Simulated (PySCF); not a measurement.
# C₃H₇FSi: NMR shifts at several levels of theory, part 2 of 2

PySCF 2.14.0. Atoms count from 0. The steps go on from the part before.

### 9 Shielding tensors: KT2/pcSseg-2

What the job is given:

```
{"job": {"kind": "nmr", "xc": "KT2", "basis": "pcSseg-2", "pop": false}, "charge": 0, "multiplicity": 1}
C      2.154003     0.409069    -0.256777
C      1.380214     0.011532     0.757601
C      0.155886    -0.838056     0.630582
Si    -1.316697     0.298742     0.387333
F     -2.696383    -0.569042     0.413500
H      1.965630     0.083026    -1.285185
H      3.011109     1.066351    -0.092550
H      1.613415     0.374566     1.766285
H     -0.008539    -1.457729     1.526777
H      0.216367    -1.515431    -0.236954
H     -1.226242     0.970539    -0.938705
H     -1.388979     1.305087     1.484253
```

Method: GIAO KT2/pcSseg-2 NMR shielding, non-relativistic, gas phase.

The program printed:

```text
coarse grid: 10312 points
cycle   1  E = -513.7589163788  dE =  2.416e-01  |g| = 8.112e-01  |ddm| = 2.413e+00
cycle   2  E = -513.3848087507  dE =  3.741e-01  |g| = 1.683e+00  |ddm| = 1.973e+00
cycle   3  E = -513.8734767214  dE = -4.887e-01  |g| = 2.067e-01  |ddm| = 1.570e+00
cycle   4  E = -513.8821418962  dE = -8.665e-03  |g| = 7.412e-02  |ddm| = 2.014e-01
cycle   5  E = -513.8834659908  dE = -1.324e-03  |g| = 1.484e-02  |ddm| = 6.747e-02
cycle   6  E = -513.8834937071  dE = -2.772e-05  |g| = 9.950e-03  |ddm| = 1.791e-02
cycle   7  E = -513.8835183747  dE = -2.467e-05  |g| = 2.785e-03  |ddm| = 7.761e-03
cycle   8  E = -513.8835203303  dE = -1.956e-06  |g| = 6.078e-04  |ddm| = 3.427e-03
final grid: 94760 points
cycle   9  E = -513.9027245286  dE = -2.952e-04  |g| = 2.371e-02  |ddm| = 1.630e-01
cycle  10  E = -513.9025032800  dE =  2.212e-04  |g| = 4.259e-02  |ddm| = 3.934e-02
cycle  11  E = -513.9028019580  dE = -2.987e-04  |g| = 4.589e-03  |ddm| = 2.815e-02
cycle  12  E = -513.9028044299  dE = -2.472e-06  |g| = 1.175e-03  |ddm| = 3.494e-03
cycle  13  E = -513.9028048066  dE = -3.767e-07  |g| = 3.506e-04  |ddm| = 1.410e-03
cycle  14  E = -513.9028048235  dE = -1.687e-08  |g| = 2.424e-04  |ddm| = 3.845e-04
cycle  15  E = -513.9028048395  dE = -1.599e-08  |g| = 3.434e-05  |ddm| = 1.779e-04
cycle  16  E = -513.9028048398  dE = -3.306e-10  |g| = 4.979e-06  |ddm| = 3.670e-05
converged SCF energy = -513.9028048398

GIAO shielding tensors (ppm)
atom      isotropic    diamagn.    paramagn.     s11        s22        s33       span
  0 C       63.102     253.480    -190.378    -42.999     80.533    151.772    194.771
  1 C       53.853     256.440    -202.587    -54.617     60.704    155.473    210.090
  2 C      157.748     247.846     -90.098    132.296    152.194    188.754     56.458
  3 Si     356.871     879.420    -522.549    319.475    333.394    417.744     98.270
  4 F      361.242     466.953    -105.711    329.119    359.599    395.007     65.888
  5 H       26.008      32.328      -6.319     22.703     25.528     29.794      7.090
  6 H       25.941      28.751      -2.810     23.049     25.078     29.698      6.649
  7 H       25.356      29.829      -4.473     23.198     25.659     27.211      4.013
  8 H       29.065      29.939      -0.875     25.665     27.707     33.822      8.157
  9 H       28.932      31.853      -2.921     25.787     27.965     33.045      7.258
 10 H       26.349      30.031      -3.682     23.575     25.598     29.874      6.299
 11 H       26.258      29.144      -2.886     23.298     25.342     30.135      6.837
```

It took 49 s on 1 thread of Arm Neoverse V1, shared host; peak memory 0.87 GiB.

Key values: δ C1 128.4, C0 119.2, C2 24.5, Si3 -5.9, H7 5.82, H6 5.24 ppm.

### 10 NMR shieldings: KT3/pcSseg-2

Settings changed since step 9:

```diff
@@ -1,2 +1,2 @@
-{"job": {"kind": "nmr", "xc": "KT2", "basis": "pcSseg-2", "pop": false}, "charge": 0, "multiplicity": 1}
+{"job": {"kind": "nmr", "xc": "KT3", "basis": "pcSseg-2", "pop": false}, "charge": 0, "multiplicity": 1}
 C      2.154003     0.409069    -0.256777
```

Method: GIAO KT3/pcSseg-2 NMR shielding, non-relativistic, gas phase.

The program printed:

```text
coarse grid: 10312 points
cycle   1  E = -513.2741285138  dE =  2.258e-01  |g| = 8.286e-01  |ddm| = 2.392e+00
cycle   2  E = -512.8971566818  dE =  3.770e-01  |g| = 1.684e+00  |ddm| = 2.082e+00
cycle   3  E = -513.3956418795  dE = -4.985e-01  |g| = 1.999e-01  |ddm| = 1.676e+00
cycle   4  E = -513.4036409224  dE = -7.999e-03  |g| = 7.692e-02  |ddm| = 2.010e-01
cycle   5  E = -513.4050802006  dE = -1.439e-03  |g| = 1.368e-02  |ddm| = 6.713e-02
cycle   6  E = -513.4050999156  dE = -1.971e-05  |g| = 1.013e-02  |ddm| = 1.666e-02
cycle   7  E = -513.4051256901  dE = -2.577e-05  |g| = 2.788e-03  |ddm| = 7.884e-03
cycle   8  E = -513.4051278002  dE = -2.110e-06  |g| = 6.036e-04  |ddm| = 3.397e-03
final grid: 94760 points
cycle   9  E = -513.4194961036  dE = -2.738e-04  |g| = 2.474e-02  |ddm| = 1.344e-01
cycle  10  E = -513.4192847967  dE =  2.113e-04  |g| = 4.349e-02  |ddm| = 3.780e-02
cycle  11  E = -513.4195710463  dE = -2.862e-04  |g| = 4.188e-03  |ddm| = 2.764e-02
cycle  12  E = -513.4195732600  dE = -2.214e-06  |g| = 4.930e-04  |ddm| = 2.519e-03
cycle  13  E = -513.4195733158  dE = -5.581e-08  |g| = 1.821e-04  |ddm| = 6.730e-04
cycle  14  E = -513.4195733223  dE = -6.461e-09  |g| = 9.279e-05  |ddm| = 1.764e-04
cycle  15  E = -513.4195733246  dE = -2.311e-09  |g| = 2.447e-05  |ddm| = 8.219e-05
cycle  16  E = -513.4195733248  dE = -1.553e-10  |g| = 5.687e-06  |ddm| = 1.921e-05
converged SCF energy = -513.4195733248

GIAO shielding tensors (ppm)
atom      isotropic    diamagn.    paramagn.     s11        s22        s33       span
  0 C       64.199     253.503    -189.304    -41.367     82.550    151.413    192.780
  1 C       53.644     255.806    -202.162    -54.781     61.658    154.055    208.836
  2 C      157.475     247.060     -89.585    133.534    152.048    186.844     53.310
  3 Si     367.541     878.768    -511.227    332.950    347.824    421.849     88.900
  4 F      365.012     467.776    -102.764    334.958    363.560    396.518     61.560
  5 H       26.231      32.971      -6.741     22.936     25.721     30.034      7.099
  6 H       26.135      28.734      -2.599     23.255     25.323     29.827      6.572
  7 H       25.541      30.051      -4.511     23.446     25.701     27.475      4.029
  8 H       29.294      29.644      -0.349     25.938     27.937     34.008      8.070
  9 H       29.137      31.999      -2.861     26.017     28.195     33.200      7.183
 10 H       26.731      30.764      -4.033     23.928     25.982     30.283      6.355
 11 H       26.650      29.630      -2.980     23.669     25.741     30.539      6.871
```

It took 49 s on 1 thread of Arm Neoverse V1, shared host; peak memory 0.87 GiB.

In short: δ C1 127.7, C0 117.1, C2 23.8, Si3 -9.3, H7 5.81, H6 5.22 ppm.

### 11 Nuclear shieldings: B97-D/pcSseg-2

Settings changed since step 10:

```diff
@@ -1,2 +1,2 @@
-{"job": {"kind": "nmr", "xc": "KT3", "basis": "pcSseg-2", "pop": false}, "charge": 0, "multiplicity": 1}
+{"job": {"kind": "nmr", "xc": "B97-D", "basis": "pcSseg-2", "pop": false}, "charge": 0, "multiplicity": 1}
 C      2.154003     0.409069    -0.256777
```

Method: GIAO B97-D/pcSseg-2 NMR shielding, non-relativistic, gas phase.

The program printed:

```text
coarse grid: 10312 points
cycle   1  E = -507.7502192189  dE =  1.970e-01  |g| = 7.892e-01  |ddm| = 2.397e+00
cycle   2  E = -507.4477420567  dE =  3.025e-01  |g| = 1.547e+00  |ddm| = 1.775e+00
cycle   3  E = -507.8626668580  dE = -4.149e-01  |g| = 1.881e-01  |ddm| = 1.367e+00
cycle   4  E = -507.8694297946  dE = -6.763e-03  |g| = 6.319e-02  |ddm| = 1.666e-01
cycle   5  E = -507.8703620308  dE = -9.322e-04  |g| = 1.352e-02  |ddm| = 5.684e-02
cycle   6  E = -507.8703788816  dE = -1.685e-05  |g| = 1.079e-02  |ddm| = 1.561e-02
cycle   7  E = -507.8704096878  dE = -3.081e-05  |g| = 2.071e-03  |ddm| = 7.918e-03
cycle   8  E = -507.8704107644  dE = -1.077e-06  |g| = 4.037e-04  |ddm| = 2.541e-03
final grid: 94760 points
cycle   9  E = -507.8657310123  dE = -1.021e-04  |g| = 1.954e-02  |ddm| = 7.156e-02
cycle  10  E = -507.8655726608  dE =  1.584e-04  |g| = 3.739e-02  |ddm| = 3.012e-02
cycle  11  E = -507.8657832550  dE = -2.106e-04  |g| = 1.884e-03  |ddm| = 2.154e-02
cycle  12  E = -507.8657835526  dE = -2.975e-07  |g| = 7.034e-04  |ddm| = 1.448e-03
cycle  13  E = -507.8657836782  dE = -1.257e-07  |g| = 2.210e-04  |ddm| = 6.328e-04
cycle  14  E = -507.8657836893  dE = -1.102e-08  |g| = 9.144e-05  |ddm| = 1.977e-04
cycle  15  E = -507.8657836915  dE = -2.242e-09  |g| = 9.420e-06  |ddm| = 7.510e-05
cycle  16  E = -507.8657836915  dE = -2.035e-11  |g| = 2.437e-06  |ddm| = 1.296e-05
converged SCF energy = -507.8657836915

GIAO shielding tensors (ppm)
atom      isotropic    diamagn.    paramagn.     s11        s22        s33       span
  0 C       57.474     253.075    -195.601    -51.640     74.773    149.289    200.929
  1 C       45.373     255.073    -209.700    -68.039     51.576    152.583    220.622
  2 C      154.558     246.596     -92.038    130.256    149.222    184.197     53.941
  3 Si     348.646     877.098    -528.453    313.196    330.053    402.688     89.492
  4 F      365.449     466.823    -101.375    336.550    363.939    395.857     59.308
  5 H       26.185      32.155      -5.971     22.769     25.780     30.005      7.236
  6 H       26.103      29.464      -3.362     23.276     25.417     29.615      6.339
  7 H       25.467      30.820      -5.353     23.453     25.352     27.596      4.143
  8 H       29.356      30.002      -0.647     26.118     28.070     33.878      7.760
  9 H       29.204      31.579      -2.375     26.167     28.328     33.118      6.952
 10 H       26.703      30.345      -3.641     23.907     25.971     30.231      6.324
 11 H       26.623      29.464      -2.842     23.645     25.729     30.493      6.848
```

Run time: 49 s. Hardware: 1 thread of Arm Neoverse V1, shared host; peak memory 0.87 GiB.

This run: δ C1 133.7, C0 121.6, C2 24.5, Si3 -12.1, H7 5.93, H6 5.29 ppm.

### 12 Shielding tensors: B3LYP/pcSseg-2

Settings changed since step 11:

```diff
@@ -1,2 +1,2 @@
-{"job": {"kind": "nmr", "xc": "B97-D", "basis": "pcSseg-2", "pop": false}, "charge": 0, "multiplicity": 1}
+{"job": {"kind": "nmr", "xc": "B3LYP", "basis": "pcSseg-2", "pop": false}, "charge": 0, "multiplicity": 1}
 C      2.154003     0.409069    -0.256777
```

Method: GIAO B3LYP/pcSseg-2 NMR shielding, non-relativistic, gas phase.

The program printed:

```text
coarse grid: 10312 points
cycle   1  E = -507.9553786120  dE =  2.294e-01  |g| = 6.849e-01  |ddm| = 2.338e+00
cycle   2  E = -507.8425878575  dE =  1.128e-01  |g| = 1.098e+00  |ddm| = 1.158e+00
cycle   3  E = -508.0396149322  dE = -1.970e-01  |g| = 1.117e-01  |ddm| = 7.533e-01
cycle   4  E = -508.0418272998  dE = -2.212e-03  |g| = 3.551e-02  |ddm| = 9.032e-02
cycle   5  E = -508.0421221668  dE = -2.949e-04  |g| = 6.396e-03  |ddm| = 3.065e-02
cycle   6  E = -508.0421282282  dE = -6.061e-06  |g| = 3.724e-03  |ddm| = 6.271e-03
cycle   7  E = -508.0421317304  dE = -3.502e-06  |g| = 5.441e-04  |ddm| = 2.584e-03
final grid: 94760 points
cycle   8  E = -508.0472350780  dE = -5.999e-05  |g| = 4.569e-03  |ddm| = 4.049e-02
cycle   9  E = -508.0472324641  dE =  2.614e-06  |g| = 5.495e-03  |ddm| = 6.885e-03
cycle  10  E = -508.0472400151  dE = -7.551e-06  |g| = 6.281e-04  |ddm| = 4.114e-03
cycle  11  E = -508.0472400605  dE = -4.548e-08  |g| = 3.229e-04  |ddm| = 5.398e-04
cycle  12  E = -508.0472400757  dE = -1.517e-08  |g| = 6.083e-05  |ddm| = 1.872e-04
cycle  13  E = -508.0472400763  dE = -6.125e-10  |g| = 7.977e-06  |ddm| = 5.086e-05
converged SCF energy = -508.0472400763

GIAO shielding tensors (ppm)
atom      isotropic    diamagn.    paramagn.     s11        s22        s33       span
  0 C       52.200     251.744    -199.544    -66.076     72.814    149.862    215.938
  1 C       39.096     253.534    -214.437    -84.613     47.728    154.174    238.787
  2 C      155.416     244.660     -89.245    131.435    149.530    185.281     53.846
  3 Si     335.669     875.556    -539.887    299.535    317.248    390.224     90.689
  4 F      368.338     467.110     -98.772    340.558    366.569    397.886     57.328
  5 H       26.138      32.005      -5.867     22.600     25.632     30.182      7.581
  6 H       26.060      29.759      -3.699     23.152     25.292     29.735      6.584
  7 H       25.432      30.846      -5.414     23.320     25.199     27.777      4.456
  8 H       29.437      30.177      -0.741     26.124     28.062     34.124      8.000
  9 H       29.256      31.441      -2.185     26.128     28.346     33.292      7.164
 10 H       26.738      29.922      -3.183     23.907     25.981     30.327      6.420
 11 H       26.663      29.171      -2.508     23.640     25.741     30.608      6.968
```

Run time: 34 s. Hardware: 1 thread of Arm Neoverse V1, shared host; peak memory 1.1 GiB.

Key values: δ C1 140.1, C0 127.0, C2 23.8, Si3 -11.1, H7 5.96, H6 5.33 ppm.

### 13 Run by run: NMR shifts

Shifts (ppm) of some atoms, chosen among heavy atoms and hydrogens apart, means over like atoms, with basis size and wall time:

| run | C1 | C0 | C2 | H10 | H8 | Si3 | F4 | functions | time |
| --- | --- | --- | --- | --- | --- | --- | --- | --- | --- |
| HF/pcSseg-2 | 140.1 | 125.8 | 16.6 | 4.30 | 1.74 | -14.6 | -149.0 | 285 | 20 s |
| LDA/pcSseg-2 | 142.9 | 132.7 | 27.2 | 5.20 | 2.31 | 1.1 | -220.5 | 285 | 39 s |
| PBE/pcSseg-2 | 137.7 | 126.5 | 25.6 | 4.95 | 2.20 | -5.6 | -217.0 | 285 | 50 s |
| BLYP/pcSseg-2 | 138.3 | 125.0 | 26.0 | 4.82 | 2.12 | -12.3 | -215.3 | 285 | 49 s |
| BP86/pcSseg-2 | 137.3 | 126.1 | 25.4 | 4.93 | 2.18 | -7.0 | -216.7 | 285 | 49 s |
| OPBE/pcSseg-2 | 132.7 | 122.7 | 24.0 | 4.86 | 2.23 | -3.1 | -212.1 | 285 | 49 s |
| KT2/pcSseg-2 | 128.4 | 119.2 | 24.5 | 4.87 | 2.18 | -5.9 | -224.9 | 285 | 49 s |
| KT3/pcSseg-2 | 127.7 | 117.1 | 23.8 | 4.66 | 2.14 | -9.3 | -218.1 | 285 | 49 s |
| B97-D/pcSseg-2 | 133.7 | 121.6 | 24.5 | 4.73 | 2.12 | -12.1 | -211.3 | 285 | 49 s |
| B3LYP/pcSseg-2 | 140.1 | 127.0 | 23.8 | 4.69 | 2.04 | -11.1 | -198.6 | 285 | 34 s |

### 14 What came out

The summary covers parts 1 to 2.

```
                                                            quantity                             value
                                                         point group                                C1
                                rotational constants (main isotopes)             12.46, 1.78, 1.70 GHz
                                13C shifts against TMS (HF/pcSseg-2)            140.1, 125.8, 16.6 ppm
1H shifts against TMS (HF/pcSseg-2, means over atoms taken as alike)  5.95, 5.34, 5.29, 4.30, 1.74 ppm
                               29Si shifts against TMS (HF/pcSseg-2)                         -14.6 ppm
                              19F shifts against CFCl3 (HF/pcSseg-2)                        -149.0 ppm
                                            range of the shift of F4              -224.9 to -149.0 ppm
```

**Reading.** Single values in the summary come from the first run of each kind that ended normally (HF/pcSseg-2), which need not be the best level. Over 12 steps the energy fell by 0.153 eV; of the close pairs, Si3–H10 changed most, 1.440 to 1.489 Å. No frequency check was run at this level, so the end point may be a saddle. C1 (alkene CH) lies farthest downfield among carbon, at 140.1 ppm; an sp2 carbon of a C=C bond. H7 (hydrogen on an alkene CH) lies farthest downfield among hydrogen, at 5.95 ppm; a vinylic proton, deshielded by the sp2 carbon and the C=C anisotropy. At HF/pcSseg-2: The widest tensor belongs to C1: span 258 ppm, with a paramagnetic part of -202 ppm. In ppm, F4 moves most: its shift spreads over 75.9 ppm, from -224.9 (KT2/pcSseg-2) to -149.0 (HF/pcSseg-2).
